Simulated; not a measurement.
# Bi2Pd: the cost of one run

Computed with an electronic-structure code (DFT PBEsol, scalar-relativistic, plane waves, PAW, unless a step's input says otherwise).

2 further runs of the same task are left out: 2 set aside as unsound or not needed. Runs told in other sessions of the task aren't counted.

**1. The starting structure**

It takes space group I4/mmm (No. 139, tetragonal). The conventional cell has a = 3.361 Å, b = 3.361 Å, c = 12.818 Å, α = 90.00°, β = 90.00°, γ = 90.00°. Around Bi (site symmetry 4mm) lie 4 Pd at 2.95 Å and 5 Bi at 3.36 to 3.51 Å. Pd (site symmetry 4/mmm) is surrounded by 8 Bi at 2.95 Å and 4 Pd at 3.36 Å.

As a file:

```
Bi Pd
1.0
    -1.68045    1.68045    6.40885
     1.68045   -1.68045    6.40885
     1.68045    1.68045   -6.40885
Bi Pd
2 1
Direct
  0.36324 0.36324 0.00000
  0.63676 0.63676 0.00000
  0.00000 0.00000 0.00000
```

It is the result of an earlier relaxation at this level (volume 24.13 Å³/atom; gap on the mesh: none (metal)).

**2. The cell under 2 GPa**

At a set pressure the run lowers the enthalpy E + PV, so the energy alone may rise along the way.

File input.yaml:

```yaml
crystal:
  lattice:
    - [-1.6804541482, 1.6804541482, 6.4088548671]
    - [1.6804541482, -1.6804541482, 6.4088548671]
    - [1.6804541482, 1.6804541482, -6.4088548671]
  atoms:
    - { symbol: Bi, position: [0.3632410018, 0.3632410018, 0.0] }
    - { symbol: Bi, position: [0.6367589982, 0.6367589982, 0.0] }
    - { symbol: Pd, position: [0.0, 0.0, 0.0] }
basis:
  ecutwfc: 420
kpoints:
  mp_grid: { grid: [18, 18, 18] }
hamiltonian:
  xc: pbesol
scf:
  occupations: { method: fermi_dirac, width: 0.15 }
output:
  forces: true
  stress: true
  eigenvalues: true
relax:
  adjacent_minimum: "off"
  f_tol: 0.001
  max_steps: 60
  cell: { stress_tol: 0.02, p_target: 2.0 }
```

Launch:

```bash
$ dft run input.yaml --threads 1 --pin off --max-ram 3072MiB --backend cpu --events-out ev --progress --plain --runs-dir out
```

Q: Estimate wall time and peak memory on 1 thread of Intel Xeon 6975P-C (Granite Rapids), shared host.

About 3 min, with a peak of 0.98 GiB.
